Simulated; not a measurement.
# CH3B2ClO: geometry optimisation

The task: find the minimum of CH3B2ClO nearest to the start.

Computed with an electronic-structure code. Level: RKS PBE0-D4/def2-TZVP.

### Step 1. The system as given

8 atoms, charge 0, spin multiplicity 1.

Atoms are counted from 1 here; the program's logs count them from 0.

Bond lengths: O1–C2 1.151 Å, C2–B3 1.502 Å, B3–B4 1.714 Å, B3–H6 1.236 Å, B3–H7 1.228 Å, B4–Cl5 1.767 Å, B4–H8 1.217 Å. Angles: O1–C2–B3 175.8°, C2–B3–B4 109.2°, C2–B3–H6 107.1°, C2–B3–H7 109.2°, B4–B3–H6 103.5°, B4–B3–H7 115.5°, H6–B3–H7 112.0°, B3–B4–Cl5 125.3°, B3–B4–H8 119.5°, Cl5–B4–H8 115.1°.

Geometry (Å):

```mol
CH3B2ClO
  3D, bonds by distance, orders not assigned

  8  7  0  0  0  0  0  0  0  0999 V2000
    0.3698    2.5092    0.0006 O   0  0
    0.5428    1.3760    0.0990 C   0  0
    0.6771   -0.1187    0.1673 B   0  0
   -0.8123   -0.8392   -0.2808 B   0  0
   -2.3715   -0.0102   -0.3351 Cl  0  0
    0.7945   -0.4191    1.3601 H   0  0
    1.6526   -0.4662   -0.4929 H   0  0
   -0.8530   -2.0317   -0.5182 H   0  0
  1  2  8  0
  2  3  8  0
  3  4  8  0
  3  6  8  0
  3  7  8  0
  4  5  8  0
  4  8  8  0
M  END
```

### Step 2. Relaxation

File input.yaml:

```yaml
crystal:
  periodic: [false, false, false]
  atoms:
    - { symbol: O, position_ang: [0.36976, 2.509206, 0.000597] }
    - { symbol: C, position_ang: [0.542848, 1.376013, 0.098997] }
    - { symbol: B, position_ang: [0.677084, -0.118737, 0.167255] }
    - { symbol: B, position_ang: [-0.812308, -0.839158, -0.280805] }
    - { symbol: Cl, position_ang: [-2.371464, -0.010209, -0.335115] }
    - { symbol: H, position_ang: [0.794479, -0.419148, 1.360142] }
    - { symbol: H, position_ang: [1.652619, -0.466233, -0.492868] }
    - { symbol: H, position_ang: [-0.853018, -2.031735, -0.518192] }
basis:
  gaussian: { orbitals: def2-TZVP }
hamiltonian:
  xc: pbe0
  dispersion: d4
output:
  forces: true
relax:
  f_tol: 0.003
  max_steps: 120
```

Command:

```console
$ dft run input.yaml --threads 1 --pin off --max-ram 2560MiB --backend cpu --events-out ev --progress --plain --runs-dir out
```

Standard output:

```text
Warning: RAYON_NUM_THREADS=1 ignored (pool sized by the plan → 1); use --threads N
The last accepted step is kept in <dir> (removed where the run ends without a failure and the disk answers)
Engine: dft, aarch64-unknown-linux-gnu
Functional definition: PBE0
  parameter a = 0.25
  parameter kappa = 0.804
  parameter beta = 0.06672455060314922
  exchange = (1 - a)*pbe_x(kappa = kappa, mu = beta*pi^2/3) + a*exact_x
  correlation = pbe_c(beta = beta)
1069 factors; their error is unknown
mean field evaluation 1: about -16997.1719 eV, gradient 3.9e1 eV
mean field evaluation 2: about -16996.7218 eV, gradient 4.1e1 eV
mean field evaluation 4: about -17000.8471 eV, gradient 3.2e0 eV
mean field evaluation 8: about -17000.8670 eV, gradient 2.1e-1 eV
mean field evaluation 16: about -17000.9112 eV, gradient 2.8e-4 eV
mean field -17000.91121967 eV, -624.7719636913 hartree, gradient 3.0e-5 eV, S^2 0.000000; 0 other end points of the search recorded, 0 dependent functions left out
the calculation of the forces begins
reference -17000.91125067 eV, -624.7719648305 hartree; 22, 22 occupied and 157, 157 virtual orbitals, 1069 factors
relax step   1: F+E_penalty+E_count = -17001.04947151 eV  Δ(F+E_penalty+E_count) = +0.000e0 eV  max|allowed force component| = 2.533e0 eV/Å  Δτ_max = 0.0000 Å  (30 SCF iters, accepted)
these checks for a lower state are left out or cut short: starts, cluster_reference, orbital_swaps, neighbouring_geometries, increment
1069 factors; their error is unknown
mean field -17000.96211127 eV, -624.7738339232 hartree, gradient 1.1e-5 eV, S^2 0.000000; 0 other end points of the search recorded, 0 dependent functions left out
the calculation of the forces begins
reference -17000.96214213 eV, -624.7738350572 hartree; 22, 22 occupied and 157, 157 virtual orbitals, 1069 factors
relax step   2: F+E_penalty+E_count = -17001.10158476 eV  Δ(F+E_penalty+E_count) = -5.211e-2 eV  max|allowed force component| = 1.676e-1 eV/Å  Δτ_max = 0.0420 Å  (33 SCF iters, accepted)
these checks for a lower state are left out or cut short: starts, cluster_reference, orbital_swaps, neighbouring_geometries, increment
1069 factors; their error is unknown
mean field evaluation 32: about -17000.9648 eV, gradient 1.0e-5 eV
mean field -17000.96476196 eV, -624.7739313342 hartree, gradient 1.0e-5 eV, S^2 0.000000; 0 other end points of the search recorded, 0 dependent functions left out
the calculation of the forces begins
reference -17000.96479280 eV, -624.7739324676 hartree; 22, 22 occupied and 157, 157 virtual orbitals, 1069 factors
relax step   3: F+E_penalty+E_count = -17001.10438430 eV  Δ(F+E_penalty+E_count) = -2.800e-3 eV  max|allowed force component| = 4.482e-2 eV/Å  Δτ_max = 0.0206 Å  (34 SCF iters, accepted)
these checks for a lower state are left out or cut short: starts, cluster_reference, orbital_swaps, neighbouring_geometries, increment
1069 factors; their error is unknown
mean field -17000.96487484 eV, -624.7739354824 hartree, gradient 1.0e-5 eV, S^2 0.000000; 0 other end points of the search recorded, 0 dependent functions left out
the calculation of the forces begins
reference -17000.96490569 eV, -624.7739366161 hartree; 22, 22 occupied and 157, 157 virtual orbitals, 1069 factors
relax step   4: F+E_penalty+E_count = -17001.10446212 eV  Δ(F+E_penalty+E_count) = -7.782e-5 eV  max|allowed force component| = 8.417e-2 eV/Å  Δτ_max = 0.0184 Å  (34 SCF iters, accepted)
these checks for a lower state are left out or cut short: starts, cluster_reference, orbital_swaps, neighbouring_geometries, increment
1069 factors; their error is unknown
mean field -17000.96572078 eV, -624.7739665700 hartree, gradient 9.5e-6 eV, S^2 0.000000; 0 other end points of the search recorded, 0 dependent functions left out
the calculation of the forces begins
reference -17000.96575163 eV, -624.7739677039 hartree; 22, 22 occupied and 157, 157 virtual orbitals, 1069 factors
relax step   5: F+E_penalty+E_count = -17001.10546662 eV  Δ(F+E_penalty+E_count) = -1.005e-3 eV  max|allowed force component| = 1.150e-1 eV/Å  Δτ_max = 0.0760 Å  (32 SCF iters, accepted)
these checks for a lower state are left out or cut short: starts, cluster_reference, orbital_swaps, neighbouring_geometries, increment
1069 factors; their error is unknown
mean field -17000.96664138 eV, -624.7740004015 hartree, gradient 1.0e-5 eV, S^2 0.000000; 0 other end points of the search recorded, 0 dependent functions left out
the calculation of the forces begins
reference -17000.96667225 eV, -624.7740015359 hartree; 22, 22 occupied and 157, 157 virtual orbitals, 1069 factors
relax step   6: F+E_penalty+E_count = -17001.10623651 eV  Δ(F+E_penalty+E_count) = -7.699e-4 eV  max|allowed force component| = 6.456e-2 eV/Å  Δτ_max = 0.0103 Å  (34 SCF iters, accepted)
these checks for a lower state are left out or cut short: starts, cluster_reference, orbital_swaps, neighbouring_geometries, increment
1069 factors; their error is unknown
mean field -17000.96761885 eV, -624.7740363230 hartree, gradient 1.0e-5 eV, S^2 0.000000; 0 other end points of the search recorded, 0 dependent functions left out
the calculation of the forces begins
reference -17000.96764974 eV, -624.7740374580 hartree; 22, 22 occupied and 157, 157 virtual orbitals, 1069 factors
relax step   7: F+E_penalty+E_count = -17001.10704836 eV  Δ(F+E_penalty+E_count) = -8.119e-4 eV  max|allowed force component| = 2.507e-2 eV/Å  Δτ_max = 0.0419 Å  (33 SCF iters, accepted)
these checks for a lower state are left out or cut short: starts, cluster_reference, orbital_swaps, neighbouring_geometries, increment
1069 factors; their error is unknown
mean field evaluation 64: about -17000.9678 eV, gradient 2.5e-1 eV
mean field -17000.96792102 eV, -624.7740474275 hartree, gradient 9.6e-6 eV, S^2 0.000000; 0 other end points of the search recorded, 0 dependent functions left out
the calculation of the forces begins
reference -17000.96795193 eV, -624.7740485633 hartree; 22, 22 occupied and 157, 157 virtual orbitals, 1069 factors
relax step   8: F+E_penalty+E_count = -17001.10713287 eV  Δ(F+E_penalty+E_count) = -8.450e-5 eV  max|allowed force component| = 9.223e-2 eV/Å  Δτ_max = 0.0697 Å  (32 SCF iters, accepted)
these checks for a lower state are left out or cut short: starts, cluster_reference, orbital_swaps, neighbouring_geometries, increment
1069 factors; their error is unknown
mean field -17000.96817422 eV, -624.7740567326 hartree, gradient 1.0e-5 eV, S^2 0.000000; 0 other end points of the search recorded, 0 dependent functions left out
the calculation of the forces begins
reference -17000.96820512 eV, -624.7740578679 hartree; 22, 22 occupied and 157, 157 virtual orbitals, 1069 factors
relax step   9: F+E_penalty+E_count = -17001.10745198 eV  Δ(F+E_penalty+E_count) = -3.191e-4 eV  max|allowed force component| = 2.952e-2 eV/Å  Δτ_max = 0.0191 Å  (34 SCF iters, accepted)
these checks for a lower state are left out or cut short: starts, cluster_reference, orbital_swaps, neighbouring_geometries, increment
1069 factors; their error is unknown
mean field -17000.96833106 eV, -624.7740624961 hartree, gradient 1.0e-5 eV, S^2 0.000000; 0 other end points of the search recorded, 0 dependent functions left out
the calculation of the forces begins
reference -17000.96836195 eV, -624.7740636316 hartree; 22, 22 occupied and 157, 157 virtual orbitals, 1069 factors
relax step  10: F+E_penalty+E_count = -17001.10756753 eV  Δ(F+E_penalty+E_count) = -1.155e-4 eV  max|allowed force component| = 2.211e-2 eV/Å  Δτ_max = 0.0158 Å  (34 SCF iters, accepted)
these checks for a lower state are left out or cut short: starts, cluster_reference, orbital_swaps, neighbouring_geometries, increment
1069 factors; their error is unknown
mean field -17000.96852226 eV, -624.7740695227 hartree, gradient 1.0e-5 eV, S^2 0.000000; 0 other end points of the search recorded, 0 dependent functions left out
the calculation of the forces begins
reference -17000.96855316 eV, -624.7740706584 hartree; 22, 22 occupied and 157, 157 virtual orbitals, 1069 factors
relax step  11: F+E_penalty+E_count = -17001.10770842 eV  Δ(F+E_penalty+E_count) = -1.409e-4 eV  max|allowed force component| = 1.488e-2 eV/Å  Δτ_max = 0.0429 Å  (33 SCF iters, accepted)
these checks for a lower state are left out or cut short: starts, cluster_reference, orbital_swaps, neighbouring_geometries, increment
1069 factors; their error is unknown
mean field evaluation 96: about -17000.9681 eV, gradient 1.0e-5 eV
mean field -17000.96811258 eV, -624.7740544674 hartree, gradient 1.0e-5 eV, S^2 0.000000; 0 other end points of the search recorded, 0 dependent functions left out
the calculation of the forces begins
reference -17000.96814349 eV, -624.7740556032 hartree; 22, 22 occupied and 157, 157 virtual orbitals, 1069 factors
relax step  12: F+E_penalty+E_count = -17001.10728636 eV  Δ(F+E_penalty+E_count) = +4.221e-4 eV  max|allowed force component| = 8.505e-2 eV/Å  Δτ_max = 0.0299 Å  (33 SCF iters, rejected (line search))
these checks for a lower state are left out or cut short: starts, cluster_reference, orbital_swaps, neighbouring_geometries, increment
1069 factors; their error is unknown
mean field -17000.96856594 eV, -624.7740711279 hartree, gradient 1.0e-5 eV, S^2 0.000000; 0 other end points of the search recorded, 0 dependent functions left out
the calculation of the forces begins
reference -17000.96859684 eV, -624.7740722636 hartree; 22, 22 occupied and 157, 157 virtual orbitals, 1069 factors
relax step  13: F+E_penalty+E_count = -17001.10775416 eV  Δ(F+E_penalty+E_count) = -4.573e-5 eV  max|allowed force component| = 5.733e-3 eV/Å  Δτ_max = 0.0146 Å  (33 SCF iters, accepted)
these checks for a lower state are left out or cut short: starts, cluster_reference, orbital_swaps, neighbouring_geometries, increment
1069 factors; their error is unknown
mean field -17000.96857276 eV, -624.7740713786 hartree, gradient 1.0e-5 eV, S^2 0.000000; 0 other end points of the search recorded, 0 dependent functions left out
the calculation of the forces begins
reference -17000.96860367 eV, -624.7740725144 hartree; 22, 22 occupied and 157, 157 virtual orbitals, 1069 factors
relax step  14: F+E_penalty+E_count = -17001.10776751 eV  Δ(F+E_penalty+E_count) = -1.336e-5 eV  max|allowed force component| = 4.830e-3 eV/Å  Δτ_max = 0.0136 Å  (34 SCF iters, accepted)
these checks for a lower state are left out or cut short: starts, cluster_reference, orbital_swaps, neighbouring_geometries, increment
1069 factors; their error is unknown
mean field -17000.96856619 eV, -624.7740711370 hartree, gradient 1.0e-5 eV, S^2 0.000000; 0 other end points of the search recorded, 0 dependent functions left out
the calculation of the forces begins
reference -17000.96859709 eV, -624.7740722728 hartree; 22, 22 occupied and 157, 157 virtual orbitals, 1069 factors
relax step  15: F+E_penalty+E_count = -17001.10777022 eV  Δ(F+E_penalty+E_count) = -2.712e-6 eV  max|allowed force component| = 3.657e-3 eV/Å  Δτ_max = 0.0055 Å  (35 SCF iters, accepted)
these checks for a lower state are left out or cut short: starts, cluster_reference, orbital_swaps, neighbouring_geometries, increment
1069 factors; their error is unknown
mean field -17000.96856077 eV, -624.7740709381 hartree, gradient 1.7e-5 eV, S^2 0.000000; 0 other end points of the search recorded, 0 dependent functions left out
the calculation of the forces begins
reference -17000.96859168 eV, -624.7740720739 hartree; 22, 22 occupied and 157, 157 virtual orbitals, 1069 factors
relax step  16: F+E_penalty+E_count = -17001.10777153 eV  Δ(F+E_penalty+E_count) = -1.303e-6 eV  max|allowed force component| = 1.976e-3 eV/Å  Δτ_max = 0.0027 Å  (25 SCF iters, accepted)
1069 factors; their error is unknown
mean field evaluation 128: about -17000.7032 eV, gradient 9.7e0 eV
mean field -17000.96856077 eV, -624.7740709381 hartree, gradient 1.8e-5 eV, S^2 0.000000; 1 other end points of the search recorded, 0 dependent functions left out
the calculation of the forces begins
reference -17000.96859168 eV, -624.7740720739 hartree; 22, 22 occupied and 157, 157 virtual orbitals, 1069 factors
Total energy: -17001.10780243 eV, -624.7791879746 hartree
Atom 0 at     0.335116     2.473756     0.124563 Å, force    -0.001497     0.000002    -0.000316 eV/Å
Atom 1 at     0.511773     1.360751     0.160549 Å, force     0.001976     0.000701     0.000544 eV/Å
Atom 2 at     0.662625    -0.133747     0.184537 Å, force    -0.000043    -0.000845    -0.000520 eV/Å
Atom 3 at    -0.817290    -0.846383    -0.239544 Å, force     0.000663     0.000599     0.000196 eV/Å
Atom 4 at    -2.285877     0.024153    -0.642371 Å, force    -0.000960     0.000466    -0.000249 eV/Å
Atom 5 at     0.982563    -0.433122     1.312644 Å, force    -0.000084    -0.000131     0.000224 eV/Å
Atom 6 at     1.523735    -0.409056    -0.620116 Å, force    -0.000144    -0.000212     0.000077 eV/Å
Atom 7 at    -0.912645    -2.036353    -0.280250 Å, force     0.000088    -0.000582     0.000044 eV/Å
Dipole moment:     0.171298     0.184500     0.050435 e Å
```

Run time: 2.2 min. Hardware: 1 thread of Arm Neoverse V1, shared host; peak memory 0.36 GiB.

Relaxation path:

```
step  energy from step 1 (eV)  largest force component (eV/Å)
   1                   0.0000                          2.5332
   2                  -0.0521                          0.1676
   3                  -0.0549                          0.0448
   4                  -0.0550                          0.0842
   5                  -0.0560                          0.1150
   6                  -0.0568                          0.0646
   7                  -0.0576                          0.0251
   8                  -0.0577                          0.0922
   9                  -0.0580                          0.0295
  10                  -0.0581                          0.0221
  11                  -0.0582                          0.0149
  12                  -0.0578                          0.0850
  13                  -0.0583                          0.0057
  14                  -0.0583                          0.0048
  15                  -0.0583                          0.0037
  16                  -0.0583                          0.0020
```

Distances of close pairs at the start and the end, largest changes first:

```csv
bond,before (Å),after (Å),change (Å)
B3–H6,1.236,1.210,-0.026
O1–C2,1.151,1.128,-0.023
B4–H8,1.217,1.194,-0.022
B3–H7,1.228,1.210,-0.018
B3–B4,1.714,1.696,-0.018
B4–Cl5,1.767,1.754,-0.013
C2–B3,1.502,1.502,-0.000
```

### Step 3. Results

```
             quantity      value
        energy gained  0.0583 eV
root mean square move    0.181 Å
        dipole moment     1.23 D
```

In words: Bond lengths: O1–C2 1.128 Å, C2–B3 1.502 Å, B3–B4 1.696 Å, B3–H6 1.210 Å, B3–H7 1.210 Å, B4–Cl5 1.754 Å, B4–H8 1.194 Å. Angles: O1–C2–B3 176.6°, C2–B3–B4 109.0°, C2–B3–H6 106.7°, C2–B3–H7 106.7°, B4–B3–H6 111.1°, B4–B3–H7 111.0°, H6–B3–H7 112.0°, B3–B4–Cl5 125.4°, B3–B4–H8 119.8°, Cl5–B4–H8 114.8°. No frequencies were computed here.
